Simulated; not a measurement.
# SbO5: from a guess to a relaxed structure, part 2 of 4

The task: take a trial cell of SbO5 to zero force and stress.

DFT PBE, scalar-relativistic, plane waves, PAW. The steps go on from the part before.

## Step 3: A loose first relaxation

Input file input.yaml:

```yaml
crystal:
  lattice:
    - [0.0, 3.32452963, 3.32452963]
    - [3.32452963, 0.0, 3.32452963]
    - [3.32452963, 3.32452963, 0.0]
  atoms:
    - { symbol: Sb, position: [0.0, 0.0, 0.0] }
    - { symbol: O, position: [0.75, 0.75, 0.75] }
    - { symbol: O, position: [0.375, 0.375, 0.875] }
    - { symbol: O, position: [0.375, 0.875, 0.375] }
    - { symbol: O, position: [0.875, 0.375, 0.375] }
    - { symbol: O, position: [0.375, 0.375, 0.375] }
basis:
  ecutwfc: 420
kpoints:
  mp_grid: { grid: [4, 4, 4] }
hamiltonian:
  xc: pbe
scf:
  occupations: { method: gaussian, width: 0.1 }
  lower_state_search: "off"
output:
  forces: true
  stress: true
  eigenvalues: true
relax:
  adjacent_minimum: "off"
  f_tol: 0.04
  max_steps: 70
  cell: { stress_tol: 0.4 }
```

The run is started by

```bash
$ dft run input.yaml --threads 1 --pin off --max-ram 2560MiB --backend cpu --events-out ev --progress --plain --runs-dir out
```

Standard output:

```text
Warning: RAYON_NUM_THREADS=1 ignored (pool sized by the plan → 1); use --threads N
Engine: dft, aarch64-unknown-linux-gnu
Pseudopotentials: kind: paw
Pseudopotential: Sb, paw, valence charge 15, recommended cutoff 420 eV (normal), Sb.paw
Pseudopotential: O, paw, valence charge 6, recommended cutoff 420 eV (normal), O.paw
Functional definition: PBE
  parameter kappa = 0.804
  parameter beta = 0.06672455060314922
  exchange = pbe_x(kappa = kappa, mu = beta*pi^2/3)
  correlation = pbe_c(beta = beta)
Crystal: 6 atoms, lattice volume = 73.489 Å³
Basis set: ecut = 420 eV, 1459 PW (Γ), exchange–correlation on 64×64×64 points (8 copies of the dense FFT grid, shifted against one another)
Bands: 29, of which v1, the nominal top of the filled ones, is band 23 counted from 1 (22 counted from 0)
Symmetry: 24 space group operations
Space group: F-43m (ITA 216), of the structure as read, at distance tolerance 4.2e-5 Å
k-points: 8 of 64 (time reversal used)
Non-local potential: Sb, projectors of the file, l = 0: 2, l = 1: 2, l = 2: 2, l = 3: 2
Non-local potential: O, projectors of the file, l = 0: 2, l = 1: 2, l = 2: 1
PAW form: soft (Blöchl's): semilocal exchange-correlation on the pseudo side does not see the compensation charge
PAW one-centre angular grid: Sb, 590 points (default); XC on 64 Gauss nodes
PAW one-centre angular grid: O, 110 points (default); XC on 64 Gauss nodes
Initial density: superposition of atomic densities (neutral atoms: chi_scale 0, normalization atom), corrected by the library's trained network
Initial wavefunctions: pseudopotential atomic-orbital guess
Functional: x = pbe(κ = 0.804, μ = 0.2195149727645171), c = pbe(β = 0.06672455060314922)
SCF iter   1: F=—  HF=-9300.898537 eV  |F-HF|=—  |Δ(HF+E_count)|=         —  Δρ=1.72e-2  dr2=2.52e-1  ethr=1.77e-3  ⟨swp⟩=7.1  Hψ=988  notcnv=0
preconditioner: auto → Kerker (q_TF=auto, 2.514 Å⁻¹)  [metal: Δε(μ)=0.018 eV  Ē_g=8.477 eV  σ=0.100 eV  W_gap=0.10  n_scr=14 (ndim 8)  ℏωp=25.6 eV  f_vac=0.000  D(μ)=17.70/eV (n_scr^D=338)]
SCF iter   2: F=—  HF=-9300.888849 eV  |F-HF|=—  |Δ(HF+E_count)|=   9.69e-3  Δρ=7.27e-3  dr2=4.90e-2  ethr=5.61e-4  ⟨swp⟩=1.0  Hψ=296  notcnv=0
SCF iter   3: F=—  HF=-9300.887773 eV  |F-HF|=—  |Δ(HF+E_count)|=   1.08e-3  Δρ=6.77e-4  dr2=1.43e-4  ethr=1.09e-4  ⟨swp⟩=1.0  Hψ=225  notcnv=0
SCF iter   4: F=—  HF=-9300.887875 eV  |F-HF|=—  |Δ(HF+E_count)|=   1.02e-4  Δρ=2.59e-4  dr2=5.47e-5  ethr=3.18e-7  ⟨swp⟩=2.4  Hψ=409  notcnv=0
SCF iter   5: F=—  HF=-9300.887913 eV  |F-HF|=—  |Δ(HF+E_count)|=   3.81e-5  Δρ=6.26e-5  dr2=3.89e-6  ethr=1.21e-7  ⟨swp⟩=1.5  Hψ=229  notcnv=0
SCF iter   6: F=—  HF=-9300.887913 eV  |F-HF|=—  |Δ(HF+E_count)|=   3.39e-8  Δρ=2.34e-5  dr2=4.47e-7  ethr=8.65e-9  ⟨swp⟩=2.2  Hψ=337  notcnv=0
SCF iter   7: F=-9300.887913 eV  HF=-9300.887913 eV  |F-HF|=1.69e-8  |Δ(HF+E_count)|=   1.72e-8  Δρ=6.30e-6  dr2=3.19e-8  ethr=2.22e-10  ⟨swp⟩=7.2  Hψ=843  notcnv=0
SCF 1 converged in 7 iterations: F = -9300.887913 eV  dr2 = 3.19e-8
relax step   1: F+E_penalty+E_count = -9300.88791290 eV  Δ(F+E_penalty+E_count) = +0.000e0 eV  max|allowed force component| = 3.604e-2 eV/Å  Δτ_max = 0.0000 Å  P = -16.876 GPa  Ω = 73.489 Å³  (7 SCF iters, dr2 threshold 1.00e-7 eV, accepted)
Crystal: 6 atoms, lattice volume = 63.256 Å³
Basis set: ecut = 420 eV, 1243 PW (Γ), exchange–correlation on 64×64×64 points (8 copies of the dense FFT grid, shifted against one another)
Initial density: handed on by an earlier stage of this run
Initial wavefunctions: those handed on with the density
SCF iter   1: F=—  HF=-9301.799567 eV  |F-HF|=—  |Δ(HF+E_count)|=         —  Δρ=4.91e-2  dr2=2.28e0  ethr=3.10e-3  ⟨swp⟩=6.1  Hψ=902  notcnv=0
preconditioner: auto → Kerker (q_TF=auto, 2.578 Å⁻¹)  [metal: Δε(μ)=0.050 eV  Ē_g=14.301 eV  σ=0.100 eV  W_gap=0.27  n_scr=14 (ndim 8)  ℏωp=31.3 eV  f_vac=0.000  D(μ)=17.26/eV (n_scr^D=338)]
SCF iter   2: F=—  HF=-9301.730531 eV  |F-HF|=—  |Δ(HF+E_count)|=   6.90e-2  Δρ=2.25e-2  dr2=5.10e-1  ethr=3.10e-3  ⟨swp⟩=1.0  Hψ=296  notcnv=0
SCF iter   3: F=—  HF=-9301.707395 eV  |F-HF|=—  |Δ(HF+E_count)|=   2.31e-2  Δρ=2.52e-3  dr2=5.38e-3  ethr=1.13e-3  ⟨swp⟩=1.0  Hψ=218  notcnv=0  defer=2
SCF iter   4: F=—  HF=-9301.706525 eV  |F-HF|=—  |Δ(HF+E_count)|=   8.71e-4  Δρ=6.85e-4  dr2=4.06e-4  ethr=1.20e-5  ⟨swp⟩=2.9  Hψ=426  notcnv=0  defer=2
SCF iter   5: F=—  HF=-9301.706388 eV  |F-HF|=—  |Δ(HF+E_count)|=   1.37e-4  Δρ=3.28e-4  dr2=7.33e-5  ethr=9.03e-7  ⟨swp⟩=2.8  Hψ=401  notcnv=0  defer=2
SCF iter   6: F=—  HF=-9301.706393 eV  |F-HF|=—  |Δ(HF+E_count)|=   5.37e-6  Δρ=7.79e-5  dr2=4.92e-6  ethr=1.63e-7  ⟨swp⟩=1.0  Hψ=218  notcnv=0  defer=2
SCF iter   7: F=-9301.706393 eV  HF=-9301.706393 eV  |F-HF|=1.14e-7  |Δ(HF+E_count)|=   8.35e-8  Δρ=1.49e-5  dr2=1.77e-7  ethr=1.33e-9  ⟨swp⟩=9.0  Hψ=986  notcnv=0
SCF 2 converged in 7 iterations: F = -9301.706393 eV  dr2 = 1.77e-7
relax step   2: F+E_penalty+E_count = -9301.70639308 eV  Δ(F+E_penalty+E_count) = -8.185e-1 eV  max|allowed force component| = 2.461e-2 eV/Å  Δτ_max = 0.0021 Å  P = -5.524 GPa  Ω = 63.256 Å³  energy of the carried Pulay correction = +6.475e-2 eV  (7 SCF iters, dr2 threshold 6.00e-7 eV, accepted)
Crystal: 6 atoms, lattice volume = 59.250 Å³
Basis set: ecut = 420 eV, 1139 PW (Γ), exchange–correlation on 64×64×64 points (8 copies of the dense FFT grid, shifted against one another)
iter 1 solved again at ethr=9.18e-4 eV; its pass at ethr=3.10e-3 eV (dr2=4.13e-1 eV) is discarded
SCF iter   1: F=—  HF=-9301.804664 eV  |F-HF|=—  |Δ(HF+E_count)|=         —  Δρ=2.20e-2  dr2=4.13e-1  ethr=9.18e-4  ⟨swp⟩=1.0  Hψ=1176  notcnv=0
preconditioner: auto → Kerker (q_TF=auto, 2.606 Å⁻¹)  [metal: Δε(μ)=0.005 eV  Ē_g=14.665 eV  σ=0.100 eV  W_gap=0.03  n_scr=14 (ndim 8)  ℏωp=32.4 eV  f_vac=0.000  D(μ)=15.61/eV (n_scr^D=330)]
SCF iter   2: F=—  HF=-9301.792164 eV  |F-HF|=—  |Δ(HF+E_count)|=   1.25e-2  Δρ=1.12e-2  dr2=1.12e-1  ethr=9.17e-4  ⟨swp⟩=1.0  Hψ=232  notcnv=0
SCF iter   3: F=—  HF=-9301.787280 eV  |F-HF|=—  |Δ(HF+E_count)|=   4.88e-3  Δρ=7.82e-4  dr2=4.16e-4  ethr=2.49e-4  ⟨swp⟩=1.0  Hψ=232  notcnv=0
SCF iter   4: F=—  HF=-9301.787257 eV  |F-HF|=—  |Δ(HF+E_count)|=   2.34e-5  Δρ=1.86e-4  dr2=3.41e-5  ethr=9.25e-7  ⟨swp⟩=2.1  Hψ=371  notcnv=0
SCF iter   5: F=—  HF=-9301.787254 eV  |F-HF|=—  |Δ(HF+E_count)|=   3.02e-6  Δρ=4.02e-5  dr2=7.58e-7  ethr=7.57e-8  ⟨swp⟩=1.5  Hψ=268  notcnv=0
SCF iter   6: F=-9301.787254 eV  HF=-9301.787254 eV  |F-HF|=8.72e-9  |Δ(HF+E_count)|=   9.57e-8  Δρ=8.34e-6  dr2=3.68e-8  ethr=1.33e-9  ⟨swp⟩=5.0  Hψ=941  notcnv=0
SCF 3 converged in 6 iterations: F = -9301.787254 eV  dr2 = 3.68e-8
relax step   3: F+E_penalty+E_count = -9301.78725405 eV  Δ(F+E_penalty+E_count) = -8.086e-2 eV  max|allowed force component| = 3.052e-2 eV/Å  Δτ_max = 0.0027 Å  P = +1.559 GPa  Ω = 59.250 Å³  energy of the carried Pulay correction = +9.284e-2 eV  (6 SCF iters, dr2 threshold 6.00e-7 eV, accepted)
Crystal: 6 atoms, lattice volume = 60.074 Å³
Basis set: ecut = 420 eV, 1211 PW (Γ), exchange–correlation on 64×64×64 points (8 copies of the dense FFT grid, shifted against one another)
iter 1 solved again at ethr=4.38e-5 eV; its pass at ethr=3.10e-3 eV (dr2=1.97e-2 eV) is discarded
SCF iter   1: F=—  HF=-9301.786580 eV  |F-HF|=—  |Δ(HF+E_count)|=         —  Δρ=4.82e-3  dr2=1.99e-2  ethr=4.38e-5  ⟨swp⟩=1.0  Hψ=1017  notcnv=0
preconditioner: auto → Kerker (q_TF=auto, 2.600 Å⁻¹)  [metal: Δε(μ)=0.068 eV  Ē_g=14.583 eV  σ=0.100 eV  W_gap=0.35  n_scr=14 (ndim 8)  ℏωp=32.1 eV  f_vac=0.000  D(μ)=14.21/eV (n_scr^D=282)]
SCF iter   2: F=—  HF=-9301.785947 eV  |F-HF|=—  |Δ(HF+E_count)|=   6.33e-4  Δρ=2.46e-3  dr2=5.45e-3  ethr=4.38e-5  ⟨swp⟩=1.0  Hψ=232  notcnv=0
SCF iter   3: F=—  HF=-9301.785712 eV  |F-HF|=—  |Δ(HF+E_count)|=   2.35e-4  Δρ=1.91e-4  dr2=1.82e-5  ethr=1.21e-5  ⟨swp⟩=1.0  Hψ=232  notcnv=0
SCF iter   4: F=—  HF=-9301.785699 eV  |F-HF|=—  |Δ(HF+E_count)|=   1.31e-5  Δρ=5.07e-5  dr2=2.19e-6  ethr=4.05e-8  ⟨swp⟩=2.6  Hψ=412  notcnv=0
iter 5 did not close the SCF: its close was put off for the readings that it lacked (scf_convergence_deferred on its scf_iter line)
SCF iter   5: F=-9301.785699 eV  HF=-9301.785699 eV  |F-HF|=6.69e-8  |Δ(HF+E_count)|=   1.66e-7  Δρ=1.29e-5  dr2=1.20e-7  ethr=4.88e-9  ⟨swp⟩=2.1  Hψ=401  notcnv=0
SCF iter   6: F=-9301.785699 eV  HF=-9301.785699 eV  |F-HF|=8.74e-9  |Δ(HF+E_count)|=   3.21e-9  Δρ=3.92e-6  dr2=1.22e-8  ethr=2.67e-10  ⟨swp⟩=2.1  Hψ=832  notcnv=0
SCF 4 converged in 6 iterations: F = -9301.785699 eV  dr2 = 1.22e-8
relax step   4: F+E_penalty+E_count = -9301.78569919 eV  Δ(F+E_penalty+E_count) = +1.555e-3 eV  max|allowed force component| = 2.135e-2 eV/Å  Δτ_max = 0.0022 Å  P = +0.002 GPa  Ω = 60.074 Å³  energy of the carried Pulay correction = +8.692e-2 eV  (6 SCF iters, dr2 threshold 6.00e-7 eV, accepted)
Basis set: ecut = 420 eV, 1211 PW (Γ), exchange–correlation on 60×60×60 points (8 copies of the dense FFT grid, shifted against one another)
Initial wavefunctions: pseudopotential atomic-orbital guess (no wavefunctions were taken with the density)
iter 1 solved again at ethr=3.31e-7 eV; its pass at ethr=3.10e-3 eV (dr2=1.49e-4 eV) is discarded
SCF iter   1: F=—  HF=-9301.755907 eV  |F-HF|=—  |Δ(HF+E_count)|=         —  Δρ=1.09e-3  dr2=9.84e-5  ethr=3.31e-7  ⟨swp⟩=3.0  Hψ=1544  notcnv=0
preconditioner: auto → Kerker (q_TF=auto, 2.600 Å⁻¹)  [metal: Δε(μ)=0.075 eV  Ē_g=14.585 eV  σ=0.100 eV  W_gap=0.38  n_scr=14 (ndim 8)  ℏωp=32.1 eV  f_vac=0.000  D(μ)=14.55/eV (n_scr^D=282)]
SCF iter   2: F=—  HF=-9301.756025 eV  |F-HF|=—  |Δ(HF+E_count)|=   1.18e-4  Δρ=5.43e-4  dr2=2.25e-5  ethr=2.19e-7  ⟨swp⟩=2.2  Hψ=338  notcnv=0
SCF iter   3: F=—  HF=-9301.756078 eV  |F-HF|=—  |Δ(HF+E_count)|=   5.31e-5  Δρ=8.04e-5  dr2=1.04e-6  ethr=5.01e-8  ⟨swp⟩=2.0  Hψ=373  notcnv=0
SCF iter   4: F=—  HF=-9301.756079 eV  |F-HF|=—  |Δ(HF+E_count)|=   7.86e-7  Δρ=5.78e-6  dr2=1.32e-8  ethr=2.32e-9  ⟨swp⟩=2.5  Hψ=378  notcnv=0
iter 5 did not close the SCF: its close was put off for the readings that it lacked (scf_convergence_deferred on its scf_iter line)
SCF iter   5: F=-9301.756079 eV  HF=-9301.756079 eV  |F-HF|=7.60e-10  |Δ(HF+E_count)|=   1.61e-9  Δρ=1.76e-6  dr2=1.72e-9  ethr=2.93e-11  ⟨swp⟩=1.0  Hψ=232  notcnv=0
SCF iter   6: F=-9301.756079 eV  HF=-9301.756079 eV  |F-HF|=9.09e-12  |Δ(HF+E_count)|=  7.09e-11  Δρ=2.99e-7  dr2=3.67e-11  ethr=3.83e-12  ⟨swp⟩=2.0  Hψ=770  notcnv=0
SCF 5 converged in 6 iterations: F = -9301.756079 eV  dr2 = 3.67e-11
relax step   5: F+E_penalty+E_count = -9301.75607858 eV  Δ(F+E_penalty+E_count) = +2.962e-2 eV  max|allowed force component| = 2.168e-2 eV/Å  Δτ_max = 0.0000 Å  P = -1.113 GPa  Ω = 60.074 Å³  stress off target by 1.11e0 GPa  SCF on the basis re-selected at this cell (its energy is not comparable with the rows above)  (6 SCF iters)
basis re-selected at this cell: Δ(F+E_penalty+E_count) = +2.962e-2 eV, ΔP = -1.115 GPa vs the last step (what re-selecting the basis moved, of the pressure what is left beyond the Pulay correction that the steps carried, after the strain that the cell walked since its last selection, with what the two solves' SCF thresholds leave and, on support functions, any second-order correction that the steps lacked; it is no measure of the basis error at this ecutwfc). The dense FFT grid was sized anew with the basis: this SCF ran on 30×30×30 points, the steps before it on 32×32×32, so part of this shift can come from that change (see relax.cell in the input reference). This SCF's stress stands 1.11e0 GPa from its target on what of the cell is left free (relax.cell.stress_tol is 4.00e-1 GPa) and its largest allowed force component is 2.17e-2 eV/Å (relax.f_tol is 4.00e-2 eV/Å): not within both, so this SCF does not close the relaxation
Crystal: 6 atoms, lattice volume = 59.421 Å³
iter 1 solved again at ethr=3.11e-5 eV; its pass at ethr=3.10e-3 eV (dr2=1.40e-2 eV) is discarded
SCF iter   1: F=—  HF=-9301.763744 eV  |F-HF|=—  |Δ(HF+E_count)|=         —  Δρ=5.09e-3  dr2=1.38e-2  ethr=3.11e-5  ⟨swp⟩=1.0  Hψ=965  notcnv=0
preconditioner: auto → Kerker (q_TF=auto, 2.605 Å⁻¹)  [metal: Δε(μ)=0.077 eV  Ē_g=14.657 eV  σ=0.100 eV  W_gap=0.37  n_scr=14 (ndim 8)  ℏωp=32.3 eV  f_vac=0.000  D(μ)=14.80/eV (n_scr^D=306)]
SCF iter   2: F=—  HF=-9301.763364 eV  |F-HF|=—  |Δ(HF+E_count)|=   3.80e-4  Δρ=2.63e-3  dr2=3.85e-3  ethr=3.06e-5  ⟨swp⟩=1.0  Hψ=232  notcnv=0
SCF iter   3: F=—  HF=-9301.763234 eV  |F-HF|=—  |Δ(HF+E_count)|=   1.31e-4  Δρ=1.80e-4  dr2=1.57e-5  ethr=8.56e-6  ⟨swp⟩=1.0  Hψ=232  notcnv=0
SCF iter   4: F=—  HF=-9301.763224 eV  |F-HF|=—  |Δ(HF+E_count)|=   9.69e-6  Δρ=5.50e-5  dr2=1.79e-6  ethr=3.50e-8  ⟨swp⟩=2.0  Hψ=317  notcnv=0
iter 5 did not close the SCF: its close was put off for the readings that it lacked (scf_convergence_deferred on its scf_iter line)
SCF iter   5: F=-9301.763224 eV  HF=-9301.763224 eV  |F-HF|=2.28e-8  |Δ(HF+E_count)|=   1.63e-7  Δρ=1.10e-5  dr2=6.31e-8  ethr=3.98e-9  ⟨swp⟩=2.4  Hψ=352  notcnv=0
SCF iter   6: F=-9301.763224 eV  HF=-9301.763224 eV  |F-HF|=2.04e-9  |Δ(HF+E_count)|=   1.07e-9  Δρ=2.98e-6  dr2=5.88e-9  ethr=1.40e-10  ⟨swp⟩=2.0  Hψ=666  notcnv=0
SCF 6 converged in 6 iterations: F = -9301.763224 eV  dr2 = 5.88e-9
relax step   6: F+E_penalty+E_count = -9301.76322380 eV  Δ(F+E_penalty+E_count) = -7.145e-3 eV  max|allowed force component| = 8.721e-4 eV/Å  Δτ_max = 0.0125 Å  P = +0.124 GPa  Ω = 59.421 Å³  energy of the carried Pulay correction = +4.208e-3 eV  (6 SCF iters, dr2 threshold 6.00e-7 eV, accepted)
iter 1 solved again at ethr=8.34e-8 eV; its pass at ethr=3.10e-3 eV (dr2=3.75e-5 eV) is discarded
SCF iter   1: F=—  HF=-9301.758812 eV  |F-HF|=—  |Δ(HF+E_count)|=         —  Δρ=1.27e-4  dr2=2.13e-6  ethr=8.34e-8  ⟨swp⟩=3.0  Hψ=1564  notcnv=0
preconditioner: auto → Kerker (q_TF=auto, 2.605 Å⁻¹)  [metal: Δε(μ)=0.070 eV  Ē_g=14.659 eV  σ=0.100 eV  W_gap=0.35  n_scr=14 (ndim 8)  ℏωp=32.3 eV  f_vac=0.000  D(μ)=14.52/eV (n_scr^D=282)]
SCF iter   2: F=—  HF=-9301.758804 eV  |F-HF|=—  |Δ(HF+E_count)|=   8.02e-6  Δρ=6.25e-5  dr2=5.02e-7  ethr=4.74e-9  ⟨swp⟩=2.6  Hψ=368  notcnv=0
SCF iter   3: F=—  HF=-9301.758805 eV  |F-HF|=—  |Δ(HF+E_count)|=   5.87e-7  Δρ=9.58e-6  dr2=2.11e-8  ethr=1.12e-9  ⟨swp⟩=2.1  Hψ=341  notcnv=0
iter 4 did not close the SCF: its close was put off for the readings that it lacked (scf_convergence_deferred on its scf_iter line)
SCF iter   4: F=-9301.758805 eV  HF=-9301.758805 eV  |F-HF|=9.64e-11  |Δ(HF+E_count)|=   1.51e-8  Δρ=6.50e-7  dr2=2.30e-10  ethr=4.69e-11  ⟨swp⟩=2.2  Hψ=367  notcnv=0
iter 5 did not close the SCF: its close was put off for the readings that it lacked (scf_convergence_deferred on its scf_iter line)
SCF iter   5: F=-9301.758805 eV  HF=-9301.758805 eV  |F-HF|=1.09e-11  |Δ(HF+E_count)|=  9.09e-12  Δρ=2.46e-7  dr2=3.16e-11  ethr=1.00e-12  ⟨swp⟩=1.1  Hψ=233  notcnv=0
SCF iter   6: F=-9301.758805 eV  HF=-9301.758805 eV  |F-HF|=3.64e-12  |Δ(HF+E_count)|=  1.82e-12  Δρ=4.99e-8  dr2=1.63e-12  ethr=1.00e-12  ⟨swp⟩=1.6  Hψ=515  notcnv=0
SCF 7 converged in 6 iterations: F = -9301.758805 eV  dr2 = 1.63e-12
relax step   7: F+E_penalty+E_count = -9301.75880496 eV  Δ(F+E_penalty+E_count) = +4.419e-3 eV  max|allowed force component| = 7.560e-4 eV/Å  Δτ_max = 0.0000 Å  P = +0.026 GPa  Ω = 59.421 Å³  stress off target by 2.58e-2 GPa  SCF on the basis re-selected at this cell (its energy is not comparable with the rows above)  (6 SCF iters)
basis re-selected at this cell: Δ(F+E_penalty+E_count) = +4.419e-3 eV, ΔP = -0.098 GPa vs the last step (what re-selecting the basis moved, of the pressure what is left beyond the Pulay correction that the steps carried, after the strain that the cell walked since its last selection, with what the two solves' SCF thresholds leave and, on support functions, any second-order correction that the steps lacked; it is no measure of the basis error at this ecutwfc). This SCF's stress stands 2.58e-2 GPa from its target on what of the cell is left free (relax.cell.stress_tol is 4.00e-1 GPa) and its largest allowed force component is 7.56e-4 eV/Å (relax.f_tol is 4.00e-2 eV/Å): within both
SCF converged after 6 iterations
Free energy (F): -9301.758805 eV
Harris-Foulkes:  -9301.758805 eV  (|F-HF|=3.64e-12)
Internal energy: -9301.686217 eV  (E = F + TS)
E sigma→0 (E₀):  -9301.722511 eV
Entropy (-TS):   -0.072588 eV (-12.098 meV/atom)
Fermi energy:    8.541687 eV
--- Per-component energies (eV) ---
  E_band       = -146.161783
  E_kinetic    = 1052.509914
  E_local      = -2434.411028  (includes V_loc(G=0)·N_el)
  E_nonlocal   = 603.588856
  E_hartree    = 922.695981
  E_xc         = -498.639714
  E_vxc        = -555.281557  (∫ρ·V_xc dr)
  E_paw        = -5354.319558  (= ΣΔE_a)
  E_vpaw       = -657.970728  (= ΣTr[D̂ρ^β])
  E_aug_tail   = 0.010812  (compensation charges beyond the density's cutoff)
  E_ewald      = -3593.121479
  E_smearing   = -0.072588  (= −TS)
  E_closure    = -0.000000  (closes the sum)
  Σ components = -9301.758805   (vs F -9301.758805, Δ=0.00e0)
--- Forces (eV/Å), atoms counted from 1 ---
  atom   1  Sb    -0.00000000     0.00000000     0.00000000
  atom   2  O     -0.00000000     0.00000000     0.00000000
  atom   3  O     -0.00075595    -0.00075595     0.00075595
  atom   4  O     -0.00075595     0.00075595    -0.00075595
  atom   5  O      0.00075595    -0.00075595    -0.00075595
  atom   6  O      0.00075595     0.00075595     0.00075595
  max |Σ_I F_I| component: 2.31e-17 eV/Å
--- Stress (GPa, compression-positive) ---
        0.025779       0.000000       0.000000
        0.000000       0.025779      -0.000000
        0.000000      -0.000000       0.025779
  P = ⅓ Tr σ = 0.0258 GPa (0.258 kbar)
--- Band table (eV; the first three rows and the last of 8) ---
  k-point 0: bands = ["-20.3871", "-20.3871", "-20.3871", "-20.3840", "-20.3840", "-11.7393", "-7.4913", "-7.4913", "-7.4913", "-7.0862", "1.4588", "3.1259", "3.1749", "3.1749", "3.1749", "5.1353", "5.1353", "6.9882", "6.9882", "6.9882", "9.0366", "9.0366", "9.0366", "9.7884", "9.7884", "9.7884", "13.8195", "13.8195", "13.8195"]
  k-point 1: bands = ["-20.3877", "-20.3868", "-20.3868", "-20.3830", "-20.3830", "-11.3424", "-8.2263", "-7.5212", "-7.5212", "-7.0933", "1.1370", "2.5244", "3.3772", "3.3772", "4.8626", "4.8626", "4.9355", "7.7136", "7.7136", "7.8677", "8.3440", "8.3440", "9.0525", "9.1547", "9.7879", "9.7879", "12.9517", "14.0467", "14.0467"]
  k-point 2: bands = ["-20.3884", "-20.3878", "-20.3878", "-20.3808", "-20.3808", "-10.6660", "-9.2047", "-7.5501", "-7.5501", "-7.1010", "0.4473", "3.2649", "3.2649", "3.4605", "5.7648", "5.7648", "6.7084", "6.7084", "6.7743", "7.0542", "8.3706", "8.4382", "8.4382", "9.0677", "9.8457", "9.8457", "13.0677", "14.3651", "14.3651"]
  k-point 7: bands = ["-20.3889", "-20.3880", "-20.3846", "-20.3836", "-20.3797", "-9.9994", "-9.4917", "-8.0984", "-7.7584", "-7.0150", "-0.1743", "3.7083", "3.8862", "4.5717", "5.6171", "5.8018", "6.0021", "6.2682", "7.6660", "7.9274", "7.9483", "8.4646", "8.5736", "8.6249", "9.2496", "9.3010", "13.3969", "14.2838", "14.5162"]
--- Relaxed structure (5 steps of the walk, 5 accepted, 2 SCFs on fresh bases) ---
  F+E_penalty+E_count = -9301.75880496 eV   max|allowed force component| = 7.560e-4 eV/Å   (the final SCF, on the basis selected at the relaxed cell)
  cell:  # Å, volume = 59.4210 Å³
    - [1.5544208535471316e-33, 3.0972051240305993, 3.0972051240305993]
    - [3.0972051240305993, 2.8790509526212974e-33, 3.0972051240305993]
    - [3.0972051240305993, 3.0972051240305993, -1.732260614165604e-33]
  atoms:
    - { symbol: Sb, position: [-3.8047563876468123e-20, 2.717683134033425e-20, 2.71768313403342e-20] }
    - { symbol: O, position: [0.7499999999999999, 0.7499999999999999, 0.7499999999999999] }
    - { symbol: O, position: [0.3733064183421821, 0.3733064183421821, 0.8800807449734536] }
    - { symbol: O, position: [0.3733064183421821, 0.8800807449734536, 0.37330641834218214] }
    - { symbol: O, position: [0.8800807449734536, 0.3733064183421821, 0.37330641834218214] }
    - { symbol: O, position: [0.3733064183421821, 0.3733064183421821, 0.3733064183421821] }
```

It took 13 s on 1 thread of Arm Neoverse V1, shared host; peak memory 0.32 GiB.

Relaxation path:

```
step  E - E(step 1) (eV/cell)  largest force component (eV/Å)  pressure (GPa)  volume (Å³)
   1                   0.0000                          0.0360          -16.88        73.49
   2                  -0.8185                          0.0246           -5.52        63.26
   3                  -0.8993                          0.0305            1.56        59.25
   4                  -0.8978                          0.0213            0.00        60.07
   5                  -0.8682                          0.0217           -1.11        60.07
   6                  -0.8753                          0.0009            0.12        59.42
   7                  -0.8709                          0.0008            0.03        59.42
```

Step 1 is the start. Steps 5, 7 each repeat the geometry before them on a plane-wave basis chosen anew, so the energy can jump there without any move. The walk judges its steps with a correction for the finite basis (Pulay term) that this column leaves out, so accepted steps can climb here and lower ones be refused.

Lengths and angles in the start's conventional setting:

|  | before | after | change |
| --- | --- | --- | --- |
| a (Å) | 6.649 | 6.194 | -6.8 % |
| b (Å) | 6.649 | 6.194 | -6.8 % |
| c (Å) | 6.649 | 6.194 | -6.8 % |
| volume (Å³/atom) | 12.25 | 9.90 | -19.1 % |
| shortest distance (Å) | 2.351 | 2.160 | -8.1 % |
| space group (0.01 Å) | F-43m | F-43m | same |

The run keeps the 24 symmetry operations of the start, so it could not have lowered the symmetry.

(Part 2 of 4 ends here.)
